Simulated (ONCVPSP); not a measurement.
**Pseudopotential generation for F: ONCV, PBE**

Aim: build the potential from the settings below, then test how well it stands in for the atom: other configurations, scattering, ghost states and the plane-wave cutoff that it needs.

Program: ONCVPSP 4.0.1. Reference atom: PBE, scalar-relativistic, spherical and spin-unpolarised. All values are calculated.

## 1. Settings

The settings as typed:

| Item | Value |
| --- | --- |
| element | fluorine (F, Z = 9) |
| type | optimised norm-conserving Vanderbilt (ONCV) |
| frozen core | [He] |
| valence charge | 7 |
| reference configuration | 2s2 2p4.75 (charge +0.25) |
| partial waves | 2s: rc 0.85 bohr, ncon 4, nbas 7, qcut 9.3 1/bohr, 3 projectors, debl 2.3 Ha; 2p: rc 1.00 bohr, ncon 4, nbas 8, qcut 15.4 1/bohr, 2 projectors, debl 1.1 Ha; d scattering state at 0.17 Ha: rc 0.95 bohr, ncon 4, nbas 7, qcut 11.8 1/bohr, 1 projector |
| local potential | polynomial inside 0.55 bohr (lpopt 5, dvloc0 2 Ha) |
| core correction | polynomial model core, fcfact 0.2 |

An earlier all-electron run gives the scale for the radii.

All-electron outer shells of the reference configuration (PBE, scalar-relativistic, ld1.x):

```
shell  level (eV)  outermost node (bohr)  outermost maximum (bohr)
   1s     -668.02                      –                      0.11
   2s      -33.94                   0.24                      0.76
   2p      -15.05                      –                      0.70
```

## 2. Generating the potential

F.dat

```
# ATOM AND REFERENCE CONFIGURATION
# atsym  z   nc   nv     iexc    psfile
  F 9.00    1    2        4      upf
#
#   n    l    f
    1    0    2.00
    2    0    2.00
    2    1    4.75
#
# PSEUDOPOTENTIAL AND OPTIMIZATION
# lmax
    2
#
#   l,   rc,      ep,       ncon, nbas, qcut
    0    0.85    0.00    4    7    9.30
    1    1.00    0.00    4    8   15.40
    2    0.95    0.17    4    7   11.80
#
# LOCAL POTENTIAL
# lloc, lpopt,  rc(5),   dvloc0
    4    5    0.55    2.00
#
# VANDERBILT-KLEINMAN-BYLANDER PROJECTORs
# l, nproj, debl
    0    3    2.30
    1    2    1.10
    2    1    3.90
#
# MODEL CORE CHARGE
# icmod, fcfact, rcfact
    1    0.20    0.00
#
# LOG DERIVATIVE ANALYSIS
# epsh1, epsh2, depsh
   -3.00    5.00    0.02
#
# OUTPUT GRID
# rlmax, drl
    6.00    0.01
#
# TEST CONFIGURATIONS
# ncnf
    4
# nvcnf
#   n    l    f
    2
    2    0    2.00
    2    1    5.00
#
    2
    2    0    2.00
    2    1    4.00
#
    2
    2    0    2.00
    2    1    3.00
#
    2
    2    0    2.00
    2    1    1.00
#
```

On the command line:

```
$ oncvpsp.x < F.dat > F.out
```

What the program wrote to F.out (without the consistency checks and plot data):

```text
ONCVPSP  (Optimized Norm-Conservinng Vanderbilt PSeudopotential)
scalar-relativistic version 4.0.1

#   n    l    f        energy (Ha)
    1    0    2.00    -2.4549215E+01
    2    0    2.00    -1.2470951E+00
    2    1    4.75    -5.5289397E-01

Reference configufation results
  iterations    18
  all-electron total energy (Ha)   -9.96244191D+01

Begin loop to  construct optimized pseudo wave functions
and semi-local pseudopoentials for all angular momenta

   Wellstate for l =  0  n =  3
     eigenvalue =   1.0529
     asymptotic potential =   1.5529
     half-point radius =  2.1350

   Wellstate for l =  0  n =  4
     eigenvalue =   3.3529
     asymptotic potential =   3.8529
     half-point radius =  2.3618

Calculating optimized projector #   1

 for l=   0

    Fraction of norm inside rc  0.436203
    Optimizing pswf for qcut=   9.28 a_B^-1,  ecut=  43.04 Ha
    Residual kinetic energy error=  1.22D-03 Ha

    Energy error per electron        Cutoff
         Ha          eV             Ha
         0.01000     0.27211       30.42
         0.00100     0.02721       44.84
         0.00010     0.00272      147.66
         0.00001     0.00027      178.80

Calculating optimized projector #   2

 for l=   0

    Fraction of norm inside rc  0.093748
    Optimizing pswf for qcut=   9.28 a_B^-1,  ecut=  43.04 Ha
    Residual kinetic energy error=  5.47D-04 Ha

    Energy error per electron        Cutoff
         Ha          eV             Ha
         0.01000     0.27211       25.32
         0.00100     0.02721       39.80
         0.00010     0.00272       75.18
         0.00001     0.00027      151.32

Calculating optimized projector #   3

 for l=   0

    Fraction of norm inside rc  0.054559
    Optimizing pswf for qcut=   9.28 a_B^-1,  ecut=  43.04 Ha
    Residual kinetic energy error=  7.73D-04 Ha

    Energy error per electron        Cutoff
         Ha          eV             Ha
         0.01000     0.27211       26.76
         0.00100     0.02721       41.87
         0.00010     0.00272       75.92
         0.00001     0.00027      148.27

   Wellstate for l =  1  n =  3
     eigenvalue =   0.5471
     asymptotic potential =   1.0471
     half-point radius =  3.4568

Calculating optimized projector #   1

 for l=   1

    Fraction of norm inside rc  0.546207
    Optimizing pswf for qcut=  15.41 a_B^-1,  ecut= 118.78 Ha
    Residual kinetic energy error=  3.60D-08 Ha

    Energy error per electron        Cutoff
         Ha          eV             Ha
         0.01000     0.27211       52.53
         0.00100     0.02721       70.32
         0.00010     0.00272       85.12
         0.00001     0.00027       97.09

Calculating optimized projector #   2

 for l=   1

    Fraction of norm inside rc  0.098340
    Optimizing pswf for qcut=  15.41 a_B^-1,  ecut= 118.78 Ha
    Residual kinetic energy error=  1.83D-08 Ha

    Energy error per electron        Cutoff
         Ha          eV             Ha
         0.01000     0.27211       42.66
         0.00100     0.02721       62.68
         0.00010     0.00272       79.53
         0.00001     0.00027       93.29

   Wellstate for l =  2  n =  3
     eigenvalue =   0.1700
     asymptotic potential =   0.6700
     half-point radius = 10.5745

Calculating optimized projector #   1

 for l=   2

    Fraction of norm inside rc  0.000276
    Optimizing pswf for qcut=  11.81 a_B^-1,  ecut=  69.78 Ha
    Residual kinetic energy error=  1.02D-08 Ha

    Energy error per electron        Cutoff
         Ha          eV             Ha
         0.01000     0.27211        0.73
         0.00100     0.02721        2.61
         0.00010     0.00272        9.59
         0.00001     0.00027       23.72

Construct Vanderbilt / Kleinmman-Bylander projectors

B matrix Hermiticity error, ll=   0
   1   2    1.7722E-04
   1   3   -3.3043E-04
   2   3    9.4648E-05

  Orthonormal projector coefficients  2.0019E+02  1.8271E+01  2.9681E+00

B matrix Hermiticity error, ll=   1
   1   2    6.1954E-05

  Orthonormal projector coefficients -5.8783E+00 -1.2682E+00

Model core correction analysis
  based on d2Exc/dn_idn_j

d2excae - all-electron derivatives

   -4.097336D-02   -3.409206D-02
   -3.445285D-02   -3.332565D-02

d2excps - pseudofunction derivatives with no core correction

   -3.949173D-02   -3.597569D-02
   -3.633569D-02   -3.557637D-02

rms 2nd derivative error    1.894341E-03

Polynomial model core charge

d2excps - pseudofunction derivatives with core correction

   -3.950303D-02   -3.559747D-02
   -3.595780D-02   -3.486883D-02

rms 2nd derivative error    1.506189E-03

Pseudoatom total energy  -24.031630

Diagnostic tests using Vanderbilt-Kleinman-Bylander pseudopotentials
  1 or more projectors used as specified by nproj input data

   l    rcore       rmatch      e in        delta e   norm test  slope test

   0   0.8532584   0.8791652  -1.2470951  -0.0000259   1.0000640   1.0001229
   0   0.8532584   0.8791652   1.0529049   0.0000123   1.0002290   1.0002290
   0   0.8532584   0.8791652   3.3529049   0.0000161   1.0003456   1.0003456

   1   1.0028271   1.0332751  -0.5528940  -0.0000131   1.0000540   1.0000719
   1   1.0028271   1.0332751   0.5471060  -0.0000089   1.0001432   1.0001432

   2   0.9502639   0.9791160   0.1700000   0.0000526   1.0000022   1.0000022

 Testing for bound ghosts
   n   l    E NL Schr. Eq   E Basis Diag.   E Cutoff

   1   0       -1.247121       -1.217629    358.45

   2   1       -0.552907       -0.529566    299.97

 Testing for highly-localized positive-energy ghosts
       l    <radius>/rc     E Basis Diag.   E Cutoff

       0        0.491888      369.890507    358.45  WARNING - GHOST(+)

Test configuration 0

   n   l     f        eae           eps        diff
   1   0  2.0000  -24.54921531
   2   0  2.0000   -1.24709510   -1.24712096   -2.59D-05
   2   1  4.7500   -0.55289397   -0.55290704   -1.31D-05

    Total energies and differences
      AE_ref= -9.96244191D+01  AE_tst= -9.96244191D+01  dif=  0.00D+00
      PS_ref= -2.40316298D+01  PS_tst= -2.40316298D+01  dif= -1.78D-13
      PSP excitation error=  1.78D-13

Test configuration 1

   n   l     f        eae           eps        diff
   1   0  2.0000  -24.37853201
   2   0  2.0000   -1.09878951   -1.09874131    4.82D-05
   2   1  5.0000   -0.40834358   -0.40838725   -4.37D-05

    Total energies and differences
      AE_ref= -9.96244191D+01  AE_tst= -9.97443626D+01  dif= -1.20D-01
      PS_ref= -2.40316298D+01  PS_tst= -2.41515904D+01  dif= -1.20D-01
      PSP excitation error=  1.71D-05

Test configuration 2

   n   l     f        eae           eps        diff
   1   0  2.0000  -25.14104769
   2   0  2.0000   -1.74146106   -1.74167897   -2.18D-04
   2   1  4.0000   -1.04032161   -1.03996767    3.54D-04

    Total energies and differences
      AE_ref= -9.96244191D+01  AE_tst= -9.90317940D+01  dif=  5.93D-01
      PS_ref= -2.40316298D+01  PS_tst= -2.34390638D+01  dif=  5.93D-01
      PSP excitation error=  5.90D-05

Test configuration 3

   n   l     f        eae           eps        diff
   1   0  2.0000  -26.10145694
   2   0  2.0000   -2.49865894   -2.49872568   -6.67D-05
   2   1  3.0000   -1.80083139   -1.79869566    2.14D-03

    Total energies and differences
      AE_ref= -9.96244191D+01  AE_tst= -9.76211871D+01  dif=  2.00D+00
      PS_ref= -2.40316298D+01  PS_tst= -2.20294643D+01  dif=  2.00D+00
      PSP excitation error=  1.07D-03

Test configuration 4

   n   l     f        eae           eps        diff
   1   0  2.0000  -28.56075320
   2   0  2.0000   -4.28883443   -4.28320976    5.62D-03
   2   1  1.0000   -3.64869436   -3.63102388    1.77D-02

    Total energies and differences
      AE_ref= -9.96244191D+01  AE_tst= -9.22396581D+01  dif=  7.38D+00
      PS_ref= -2.40316298D+01  PS_tst= -1.66635990D+01  dif=  7.37D+00
      PSP excitation error=  1.67D-02
```

It took 3 s on 1 thread, shared host.

All-electron and pseudo partial waves u(r) = r·R(r), from the program's wave files:

| r (bohr) | 2s AE | 2s PS | 2p AE | 2p PS |
| --- | --- | --- | --- | --- |
| 0.050 | -0.3852 | 0.0623 | 0.0438 | 0.0222 |
| 0.100 | -0.4518 | 0.1280 | 0.1417 | 0.0859 |
| 0.150 | -0.3529 | 0.1993 | 0.2604 | 0.1831 |
| 0.200 | -0.1763 | 0.2771 | 0.3815 | 0.3023 |
| 0.250 | 0.0274 | 0.3608 | 0.4949 | 0.4305 |
| 0.300 | 0.2293 | 0.4490 | 0.5954 | 0.5554 |
| 0.350 | 0.4144 | 0.5399 | 0.6814 | 0.6672 |
| 0.400 | 0.5751 | 0.6315 | 0.7525 | 0.7595 |
| 0.450 | 0.7096 | 0.7213 | 0.8096 | 0.8300 |
| 0.500 | 0.8170 | 0.8061 | 0.8531 | 0.8790 |
| 0.550 | 0.8995 | 0.8819 | 0.8846 | 0.9098 |
| 0.600 | 0.9595 | 0.9445 | 0.9055 | 0.9261 |
| 0.650 | 0.9995 | 0.9905 | 0.9170 | 0.9315 |
| 0.700 | 1.0226 | 1.0188 | 0.9206 | 0.9295 |
| 0.750 | 1.0315 | 1.0305 | 0.9176 | 0.9223 |
| 0.800 | 1.0288 | 1.0287 | 0.9093 | 0.9113 |
| 0.850 | 1.0165 | 1.0164 | 0.8965 | 0.8971 |
| 0.900 | 0.9967 | 0.9966 | 0.8801 | 0.8802 |
| 0.950 | 0.9710 | 0.9710 | 0.8609 | 0.8609 |
| 1.000 | 0.9409 | 0.9408 | 0.8396 | 0.8396 |
| 1.050 | 0.9075 | 0.9074 | 0.8167 | 0.8167 |
| 1.100 | 0.8718 | 0.8718 | 0.7926 | 0.7926 |
| 1.150 | 0.8347 | 0.8346 | 0.7677 | 0.7677 |
| 1.200 | 0.7968 | 0.7967 | 0.7423 | 0.7423 |
| 1.250 | 0.7586 | 0.7585 | 0.7167 | 0.7167 |
| 1.300 | 0.7206 | 0.7206 | 0.6911 | 0.6911 |

Densities times 4π (e/bohr³); a dash where the program caps the true core:

| r (bohr) | pseudo valence | true core | model core |
| --- | --- | --- | --- |
| 0.050 | 4.043 | – | 90.88 |
| 0.150 | 10.6 | – | 78.21 |
| 0.250 | 18.25 | 68.42 | 43.16 |
| 0.350 | 22.02 | 12.81 | 12.57 |
| 0.450 | 21.3 | 2.471 | 2.471 |
| 0.550 | 18.14 | 0.491 | 0.491 |
| 0.650 | 14.4 | 0.09876 | 0.09876 |
| 0.750 | 10.96 | 0.02021 | 0.02021 |
| 0.850 | 8.152 | 0.004175 | 0.004175 |
| 0.950 | 5.99 | 0.0008729 | 0.0008729 |
| 1.050 | 4.368 | 0.0001856 | 0.0001856 |
| 1.150 | 3.17 | 3.96e-05 | 3.96e-05 |
| 1.250 | 2.298 | 8.579e-06 | 8.579e-06 |

## 3. Transferability, from the output's test configurations

The tests as a table, with energies relative to 2s2 2p4.75.

```csv
valence configuration,charge,ΔE all-electron (eV),error AE − PS (meV)
2s2 2p5,0,-3.264,+0.5
2s2 2p4,+1,16.126,+1.6
2s2 2p3,+2,54.511,+29
2s2 2p1,+4,200.949,+454
```

## 4. Logarithmic derivatives

Taken from the files of the generation run. The phase is arctan(r·R′/R) of the radial function R, unwrapped, with energies in Ha. A pole is an energy at which the radial function vanishes at the test radius. The pseudo phase is shifted by a multiple of π to meet the all-electron one at the reference energy. Levels narrower than the energy grid can be missing from the poles. The last column is the largest difference on the grid between −0.5 and +0.5 Ha.

| channel | radius (bohr) | reference (Ha) | poles AE | poles PS | window around the reference with phases within 0.05 rad (Ha) | largest difference near zero (rad) |
| --- | --- | --- | --- | --- | --- | --- |
| s | 0.86 | -1.25 | 4.93 | 4.93 | the whole range | 0.000 |
| p | 1.01 | -0.55 | 1.90 | 1.90 | the whole range | 0.000 |
| d | 0.96 | 0.17 | none | none | the whole range | 0.000 |

Phases (rad) along the scan:

| E (Ha) | s AE | s PS | d AE | d PS |
| --- | --- | --- | --- | --- |
| -2.98 | -0.230 | -0.230 | 1.105 | 1.105 |
| -2.54 | -0.441 | -0.441 | 1.079 | 1.079 |
| -2.10 | -0.632 | -0.632 | 1.048 | 1.048 |
| -1.66 | -0.794 | -0.794 | 1.013 | 1.013 |
| -1.22 | -0.927 | -0.927 | 0.972 | 0.972 |
| -0.78 | -1.036 | -1.036 | 0.923 | 0.923 |
| -0.34 | -1.124 | -1.124 | 0.864 | 0.864 |
| 0.10 | -1.197 | -1.197 | 0.793 | 0.793 |
| 0.54 | -1.258 | -1.258 | 0.706 | 0.706 |
| 0.98 | -1.309 | -1.309 | 0.599 | 0.599 |
| 1.42 | -1.353 | -1.353 | 0.467 | 0.467 |
| 1.86 | -1.391 | -1.391 | 0.305 | 0.305 |
| 2.30 | -1.425 | -1.425 | 0.115 | 0.115 |
| 2.74 | -1.455 | -1.455 | -0.096 | -0.095 |
| 3.18 | -1.482 | -1.482 | -0.312 | -0.311 |
| 3.62 | -1.507 | -1.507 | -0.514 | -0.512 |
| 4.06 | -1.530 | -1.530 | -0.690 | -0.688 |
| 4.50 | -1.551 | -1.551 | -0.836 | -0.835 |
| 4.94 | -1.571 | -1.571 | -0.956 | -0.954 |

## 5. Convergence and ghost test

Read off the output, the cutoffs (Ha) at which the residual kinetic energy of the hardest occupied pseudo-wave falls to 1 and 0.1 mHa per electron: 70 Ha and 148 Ha.

The program's own ghost test: no bound ghost flagged; GHOST(+) flagged for s at 10065.2 eV.

Cutoff (Ha) at which the first wave of each channel reaches a given error (Ha per electron):

| error | s | p | d |
| --- | --- | --- | --- |
| 1.0e-02 | 30.4 | 52.5 | 0.7 |
| 3.2e-03 | 37.2 | 61.8 | 1.2 |
| 1.0e-03 | 44.8 | 70.3 | 2.6 |
| 3.2e-04 | 98.5 | 78.1 | 5.3 |
| 1.0e-04 | 147.7 | 85.1 | 9.6 |
| 3.2e-05 | 164.8 | 91.5 | 15.8 |
| 1.0e-05 | 178.8 | 97.1 | 23.7 |

## 6. Summary of results

```
                                                quantity                                                         value
  cutoffs for 1 and 0.1 mHa per electron, occupied waves                                              70 Ha and 148 Ha
                                            bound ghosts                                                    none found
                                          GHOST(+) flags  none at low energy (1 near or above the test basis's cutoff)
                            largest test error (AE − PS)                                         +454 meV, for 2s2 2p1
largest phase difference near zero energy, channels read                                                     0.000 rad
 rms error of d²Exc/dn², without and with the model core                                             1.89 and 1.51 mHa
```

In words: The worst unpolarised test, 2s2 2p1, is off by 454 meV on 200.9 eV; by total energies transferability rates as fair for so large an energy. That test lies far up in energy; among those under 40 eV, nearer to bonding, the largest error is 1.6 meV. It counts as very hard, with 70 Ha needed at the looser tolerance. At the looser tolerance the 2p wave is the slowest; 2s needs 45 Ha. No bound ghost shows below the valence levels. Near zero energy the phases of the channels with partial waves agree within 0.001 rad. These are tests on the free atom; a crystal test is still owed.
